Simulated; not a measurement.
# ZrTi3O8: further runs on a relaxed guess, part 3 of 3

The task, for ZrTi3O8: locate the band edges and the effective masses and repeat the electronic structure at other levels of theory.

DFT PBE, scalar-relativistic, plane waves, PAW. The steps go on from the part before.

### Step 5. Variant: hubbard.sites [{species: Ti, l: d, u_eff: 8.0}], hubbard.double_counting amf

File input.yaml:

```yaml
crystal:
  lattice:
    - [2.7387578493, -2.7394700935, -0.0010919628]
    - [2.7387578493, 2.7394700935, -0.0010919628]
    - [-0.0096338062, 0.0, 9.9365148165]
  atoms:
    - { symbol: Zr, position: [0.3727419078, 0.6272580922, 0.0] }
    - { symbol: Ti, position: [0.373316244, 0.0953244212, 0.7357103223] }
    - { symbol: Ti, position: [0.9046755788, 0.626683756, 0.2642896777] }
    - { symbol: Ti, position: [0.8630782245, 0.1369217755, 0.5] }
    - { symbol: O, position: [0.373151824, 0.6293409688, 0.7778228579] }
    - { symbol: O, position: [0.8742169367, 0.1274302796, 0.3009359139] }
    - { symbol: O, position: [0.8726771223, 0.6280086463, 0.0617236345] }
    - { symbol: O, position: [0.3735317566, 0.1230732574, 0.5379919606] }
    - { symbol: O, position: [0.3719913537, 0.1273228777, 0.9382763655] }
    - { symbol: O, position: [0.8769267426, 0.6264682434, 0.4620080394] }
    - { symbol: O, position: [0.3706590312, 0.626848176, 0.2221771421] }
    - { symbol: O, position: [0.8725697204, 0.1257830633, 0.6990640861] }
basis:
  ecutwfc: 500
kpoints:
  mp_grid: { grid: [8, 8, 4] }
hamiltonian:
  xc: r2scan
  hubbard: { sites: [{ species: Ti, l: d, u_eff: 8.0 }], double_counting: amf }
scf:
  occupations: { method: gaussian, width: 0.02 }
output:
  forces: true
  eigenvalues: true
  stress: true
```

Run with:

```console
dft run input.yaml --threads 4 --pin off --max-ram 8192MiB --backend cpu --events-out ev --progress --plain --runs-dir out
```

The log of the run:

```text
Warning: RAYON_NUM_THREADS=4 ignored (pool sized by the plan → 4); use --threads N
Zr: projections on atomic orbitals take those of the free atom [Ar 3d10] 4s2 4p6 4d2 5s2, of charge +0.00 (hamiltonian.pseudopotentials.projection_atoms); the dataset's partial waves leave at most 4.4e-6 of an orbital's norm unspanned inside its sphere
Ti: projections on atomic orbitals take those of the free atom [Ne] 3s2 3p6 3d2 4s2, of charge +0.00 (hamiltonian.pseudopotentials.projection_atoms); the dataset's partial waves leave at most 4.1e-7 of an orbital's norm unspanned inside its sphere
O: projections on atomic orbitals take those of the free atom [He] 2s2 2p4, of charge +0.00 (hamiltonian.pseudopotentials.projection_atoms); the dataset's partial waves leave at most 1.9e-8 of an orbital's norm unspanned inside its sphere
Engine: dft, x86_64-unknown-linux-gnu
Pseudopotentials: kind: paw
Pseudopotential: Zr, paw, valence charge 12, recommended cutoff 500 eV (meta_gga), Zr.paw
Pseudopotential: Ti, paw, valence charge 12, recommended cutoff 500 eV (meta_gga), Ti.paw
Pseudopotential: O, paw, valence charge 6, recommended cutoff 500 eV (meta_gga), O.paw
Functional definition: r2SCAN
  parameter k0 = 0.174
  parameter k1 = 0.065
  parameter a1 = 4.9479
  exchange = r2scan_x(k0 = k0, k1 = k1, a1 = a1)
  correlation = r2scan_c
Crystal: 12 atoms, lattice volume = 149.102 Å³
Basis set: ecut = 500 eV, 3737 PW (Γ), exchange–correlation on 120×120×300 points (64 copies of the dense FFT grid, shifted against one another)
Bands: 60, of which v1, the nominal top of the filled ones, is band 48 counted from 1 (47 counted from 0)
Symmetry: 2 space group operations
Space group: C2 (ITA 5), of the structure as read, at distance tolerance 5.3e-5 Å
k-points: 78 of 256 (time reversal used)
Non-local potential: Zr, projectors of the file, l = 0: 3, l = 1: 2, l = 2: 2, l = 3: 2
Non-local potential: Ti, projectors of the file, l = 0: 3, l = 1: 2, l = 2: 3, l = 3: 1
Non-local potential: O, projectors of the file, l = 0: 2, l = 1: 2, l = 2: 1
PAW form: soft (Blöchl's): semilocal exchange-correlation on the pseudo side does not see the compensation charge
PAW frozen core: Zr, regenerated for the run's functional (the file was generated under x = pbe(κ = 0.804, μ = 0.2195149727645171), c = pbe(β = 0.06672455060314922))
PAW frozen core: Ti, regenerated for the run's functional (the file was generated under x = pbe(κ = 0.804, μ = 0.2195149727645171), c = pbe(β = 0.06672455060314922))
PAW frozen core: O, regenerated for the run's functional (the file was generated under x = pbe(κ = 0.804, μ = 0.2195149727645171), c = pbe(β = 0.06672455060314922))
PAW one-centre angular grid: Zr, 590 points (default); XC on 160 Gauss nodes
PAW one-centre angular grid: Ti, 590 points (default); XC on 160 Gauss nodes
PAW one-centre angular grid: O, 302 points (default); XC on 160 Gauss nodes
Initial density: superposition of atomic densities (chi_scale 0.1, normalization cell, long waves of neutral atoms under a Hubbard term (reshape's long-wave potential 0.49 eV rms, cloud 2.41 Å wide))
Initial wavefunctions: pseudopotential atomic-orbital guess
Functional: x = r2scan, c = r2scan; τ floored in thin density (d = 2e-4 eV/Å³)
SCF iter   1: F=—  HF=-16277.336109 eV  |F-HF|=—  |Δ(HF+E_count)|=         —  Δρ=7.13e-2  dr2=8.33e0  dr2_τ=1.40e0  ethr=3.10e-3  ⟨swp⟩=5.2  Hψ=17553  notcnv=0  defer=2
preconditioner: auto → Resta (q_TF=auto, 2.535 Å⁻¹)  ε∞=5.9  [insulator: Δε(μ)=3.179 eV  Ē_g=11.035 eV  σ=0.020 eV  W_gap=1.00  n_scr=48 (ndim 8)  ℏωp=24.3 eV  f_vac=0.000  D(μ)=0.00/eV (n_scr^D=0)  ε∞_Penn≈5.9]
SCF iter   2: F=—  HF=-16276.953558 eV  |F-HF|=—  |Δ(HF+E_count)|=   3.83e-1  Δρ=4.21e-2  dr2=2.05e0  dr2_τ=4.01e-1  ethr=3.10e-3  ⟨swp⟩=2.6  Hψ=8730  notcnv=0  defer=282
SCF iter   3: F=—  HF=-16277.217884 eV  |F-HF|=—  |Δ(HF+E_count)|=   2.64e-1  Δρ=2.27e-2  dr2=8.64e-1  dr2_τ=4.53e-2  ethr=2.14e-3  ⟨swp⟩=2.2  Hψ=6918  notcnv=0  defer=282
SCF iter   4: F=—  HF=-16277.339760 eV  |F-HF|=—  |Δ(HF+E_count)|=   1.22e-1  Δρ=7.89e-3  dr2=8.82e-2  dr2_τ=1.25e-2  ethr=9.00e-4  ⟨swp⟩=2.2  Hψ=7990  notcnv=0  defer=321
SCF iter   5: F=—  HF=-16277.341695 eV  |F-HF|=—  |Δ(HF+E_count)|=   1.93e-3  Δρ=3.41e-3  dr2=1.40e-2  dr2_τ=1.23e-3  ethr=9.19e-5  ⟨swp⟩=2.9  Hψ=7491  notcnv=0  defer=321
SCF iter   6: F=—  HF=-16277.346864 eV  |F-HF|=—  |Δ(HF+E_count)|=   5.17e-3  Δρ=1.07e-3  dr2=1.59e-3  dr2_τ=1.68e-4  ethr=1.46e-5  ⟨swp⟩=2.8  Hψ=7295  notcnv=0  defer=323
SCF iter   7: F=—  HF=-16277.347076 eV  |F-HF|=—  |Δ(HF+E_count)|=   2.13e-4  Δρ=5.80e-4  dr2=4.54e-4  dr2_τ=5.30e-5  ethr=1.65e-6  ⟨swp⟩=2.0  Hψ=7103  notcnv=0  defer=323
SCF iter   8: F=—  HF=-16277.347092 eV  |F-HF|=—  |Δ(HF+E_count)|=   1.61e-5  Δρ=1.85e-4  dr2=4.82e-5  dr2_τ=6.04e-6  ethr=4.73e-7  ⟨swp⟩=2.0  Hψ=7022  notcnv=0  defer=323
SCF iter   9: F=—  HF=-16277.346924 eV  |F-HF|=—  |Δ(HF+E_count)|=   1.68e-4  Δρ=6.26e-5  dr2=5.92e-6  dr2_τ=5.15e-7  ethr=5.02e-8  ⟨swp⟩=2.0  Hψ=6785  notcnv=0  defer=323
SCF iter  10: F=—  HF=-16277.346925 eV  |F-HF|=—  |Δ(HF+E_count)|=   1.34e-6  Δρ=2.79e-5  dr2=1.09e-6  dr2_τ=1.26e-7  ethr=6.16e-9  ⟨swp⟩=2.0  Hψ=6526  notcnv=0  defer=323
SCF iter  11: F=—  HF=-16277.346925 eV  |F-HF|=—  |Δ(HF+E_count)|=   3.36e-8  Δρ=1.03e-5  dr2=1.59e-7  dr2_τ=1.86e-8  ethr=1.14e-9  ⟨swp⟩=2.0  Hψ=6853  notcnv=0  defer=323
SCF iter  12: F=-16277.346925 eV  HF=-16277.346925 eV  |F-HF|=1.07e-8  |Δ(HF+E_count)|=   8.61e-9  Δρ=4.72e-6  dr2=4.02e-8  dr2_τ=3.78e-9  ethr=1.04e-10  ⟨swp⟩=11.7  Hψ=18856  notcnv=0
SCF 1 converged in 12 iterations: F = -16277.346925 eV  dr2 = 4.02e-8
SCF converged after 12 iterations
Free energy (F): -16277.346925 eV
Harris-Foulkes:  -16277.346925 eV  (|F-HF|=1.07e-8)
Internal energy: -16277.346925 eV  (E = F + TS)
E sigma→0 (E₀):  -16277.346925 eV
Fermi energy:    8.185198 eV
--- Per-component energies (eV) ---
  E_band       = -972.769487
  E_kinetic    = 2559.543975
  E_local      = -7231.058845  (includes V_loc(G=0)·N_el)
  E_nonlocal   = 458.412046
  E_hartree    = 2754.882845
  E_xc         = -1026.888412
  E_vxc        = -1463.317692  (∫ρ·V_xc dr)
  E_hubbard    = -0.804562  (on-site DFT+U / exact-exchange correction)
  E_vhub       = -1.609119  (the Hubbard potential's part of the band-sum identity)
  E_paw        = -7410.625325  (= ΣΔE_a)
  E_vpaw       = -899.832725  (= ΣTr[D̂ρ^β])
  E_aug_tail   = 0.008804  (compensation charges beyond the density's cutoff)
  E_vtau       = 95.320300  (kinetic-family band-sum trace: ∫τ·v_τ [+ j·A + Jᵃ·Aᵃ] dr)
  E_ewald      = -6379.636810
  E_core_change = -1.180640  (= ΣΔE_core)
  E_smearing   = -0.000000  (= −TS)
  E_closure    = -0.000000  (closes the sum)
  Σ components = -16277.346925   (vs F -16277.346925, Δ=0.00e0)
DFT+U double counting: amf (around mean field; hamiltonian.hubbard.double_counting)
--- Forces (eV/Å), atoms counted from 1 ---
  atom   1  Zr     0.00000000    -0.00872476     0.00000000
  atom   2  Ti     0.05069263     0.07449528    -0.00372935
  atom   3  Ti    -0.05069263     0.07449528     0.00372935
  atom   4  Ti     0.00000000    -0.05593897     0.00000000
  atom   5  O     -0.00222793    -0.00683191     0.04412154
  atom   6  O      0.02518929    -0.01911307     0.17496723
  atom   7  O      0.00613164    -0.01058464     0.10530872
  atom   8  O     -0.02126614    -0.00571599     0.16887308
  atom   9  O     -0.00613164    -0.01058464    -0.10530872
  atom  10  O      0.02126614    -0.00571599    -0.16887308
  atom  11  O      0.00222793    -0.00683191    -0.04412154
  atom  12  O     -0.02518929    -0.01911307    -0.17496723
  max |Σ_I F_I| component: 1.64e-4 eV/Å
--- Stress (GPa, compression-positive) ---
       -3.518053       0.000000      -0.018084
        0.000000      -3.527126       0.000000
       -0.018084       0.000000      -4.656781
  P = ⅓ Tr σ = -3.9007 GPa (-39.007 kbar)
--- Band table (eV; the first three rows and the last of 78) ---
  k-point 0: bands = ["-52.0469", "-51.9162", "-51.9131", "-42.1656", "-27.3455", "-27.2057", "-27.2056", "-27.1587", "-27.0710", "-27.0539", "-27.0497", "-27.0404", "-27.0403", "-19.7082", "-19.5966", "-19.5961", "-11.8077", "-11.3096", "-11.2969", "-11.0220", "-10.9820", "-10.7516", "-10.6496", "-10.4072", "2.3741", "2.6523", "2.7997", "2.9848", "2.9907", "3.0662", "3.0784", "3.2773", "4.6383", "4.6396", "4.6500", "4.6716", "4.7359", "5.0680", "5.3618", "5.4842", "5.4889", "5.6305", "5.7878", "5.8056", "6.1005", "6.1048", "6.3875", "6.4008", "9.7320", "10.0826", "10.2387", "11.0269", "11.1237", "11.2058", "11.2761", "11.2881", "11.3193", "11.4010", "11.4810", "11.4920"]
  k-point 1: bands = ["-52.0469", "-51.9162", "-51.9132", "-42.1656", "-27.3451", "-27.2057", "-27.2056", "-27.1600", "-27.0703", "-27.0539", "-27.0495", "-27.0405", "-27.0401", "-19.7083", "-19.5966", "-19.5961", "-11.7720", "-11.4719", "-11.1570", "-11.0219", "-10.9827", "-10.7880", "-10.6092", "-10.4238", "2.4163", "2.6328", "2.8057", "2.9912", "2.9997", "3.0532", "3.0739", "3.2013", "4.6108", "4.6130", "4.6984", "4.7117", "4.8308", "5.0785", "5.3525", "5.4887", "5.4971", "5.5626", "5.7364", "5.7520", "6.1615", "6.1636", "6.3658", "6.3785", "9.7368", "10.0638", "10.2540", "11.0136", "11.1220", "11.1975", "11.2765", "11.2819", "11.3040", "11.3990", "11.4803", "11.4971"]
  k-point 2: bands = ["-52.0469", "-51.9162", "-51.9132", "-42.1657", "-27.3446", "-27.2058", "-27.2056", "-27.1614", "-27.0696", "-27.0539", "-27.0493", "-27.0405", "-27.0401", "-19.7083", "-19.5966", "-19.5961", "-11.7092", "-11.5828", "-11.0923", "-11.0242", "-10.9797", "-10.8210", "-10.5709", "-10.4467", "2.4817", "2.5860", "2.8255", "3.0047", "3.0065", "3.0333", "3.0699", "3.1211", "4.5965", "4.5999", "4.7232", "4.7363", "5.0154", "5.0179", "5.3753", "5.4417", "5.5043", "5.5092", "5.6901", "5.7061", "6.2262", "6.2296", "6.3294", "6.3427", "9.7419", "10.0471", "10.2668", "11.0093", "11.1070", "11.1915", "11.2712", "11.2771", "11.2999", "11.3974", "11.4780", "11.4986"]
  k-point 77: bands = ["-52.0389", "-51.9123", "-51.9123", "-42.1457", "-27.3607", "-27.3292", "-27.3256", "-27.1412", "-27.1087", "-27.1068", "-27.0798", "-27.0796", "-27.0227", "-20.0299", "-20.0298", "-19.6169", "-10.6845", "-10.6103", "-10.6069", "-10.2899", "-10.2772", "-10.0796", "-10.0725", "-9.9196", "2.1692", "2.2940", "2.3027", "2.3261", "2.4774", "2.6030", "2.6192", "2.7541", "2.8762", "3.0322", "3.1329", "3.1333", "3.3458", "3.5675", "3.5920", "4.2551", "4.9337", "4.9392", "5.0450", "5.4300", "5.7191", "6.4368", "6.5158", "6.5399", "10.9214", "10.9305", "11.0226", "11.1220", "11.1223", "11.1615", "11.5237", "11.5249", "11.9620", "12.1921", "12.1968", "12.9270"]
Occupation matrices written to <dir>
```

Wall time 22 s (4 threads of Intel Xeon 6975P-C (Granite Rapids), shared host); peak memory 1.7 GiB.

```csv
run,ending,energy change,pressure (GPa),gap (eV),force (eV/Å),cycles,time
step 4,converged,0,-4.1,2.60,0.13,10,88 s
variant,converged,-46.4 meV/atom (U changed: no physical gain or loss),-3.9,3.09,0.18,12,22 s
```

Changing the Hubbard U moves the energy by -46.4 meV/atom, and the gap on the mesh goes from 2.60 to 3.09 eV and the largest force goes from 0.13 to 0.18 eV/Å. The U term adds an energy of its own, so the shift says nothing about which run is better. U shifts the shell's levels, filled ones down and empty ones up, which widens the gap here.

### Step 6. Comparison of the levels of theory

```csv
level,gap (eV),pressure (GPa),CPU time,against the first
PBE,2.23,0.0,3.7 min,× 1
r2SCAN,2.59,-4.1,5.8 min,× 1.6
```

All at the geometry relaxed with the first.

### Step 7. Results

The summary covers parts 1 to 3.

| quantity | value |
| --- | --- |
| gap over the zone | 2.23 eV, indirect |
| valence top, conduction bottom (fractional k) | (0.469, -0.469, 0.000), (0.000, 0.000, 0.000) |
| hole masses | 1.44 to 5.91 m0 along the directions sampled |
| electron masses | 0.57 to 25.84 m0 along the directions sampled |
| gap (r2SCAN) | 2.59 eV, indirect on the path |

In words: Electron masses come out at 0.57 to 25.84 and hole masses at 1.44 to 5.91 m0. These cover the sampled directions only. The gap runs from 2.23 eV with PBE to 2.59 eV with r2SCAN. At this fixed cell r2SCAN gives -4.1 GPa, so it would relax to a smaller volume.
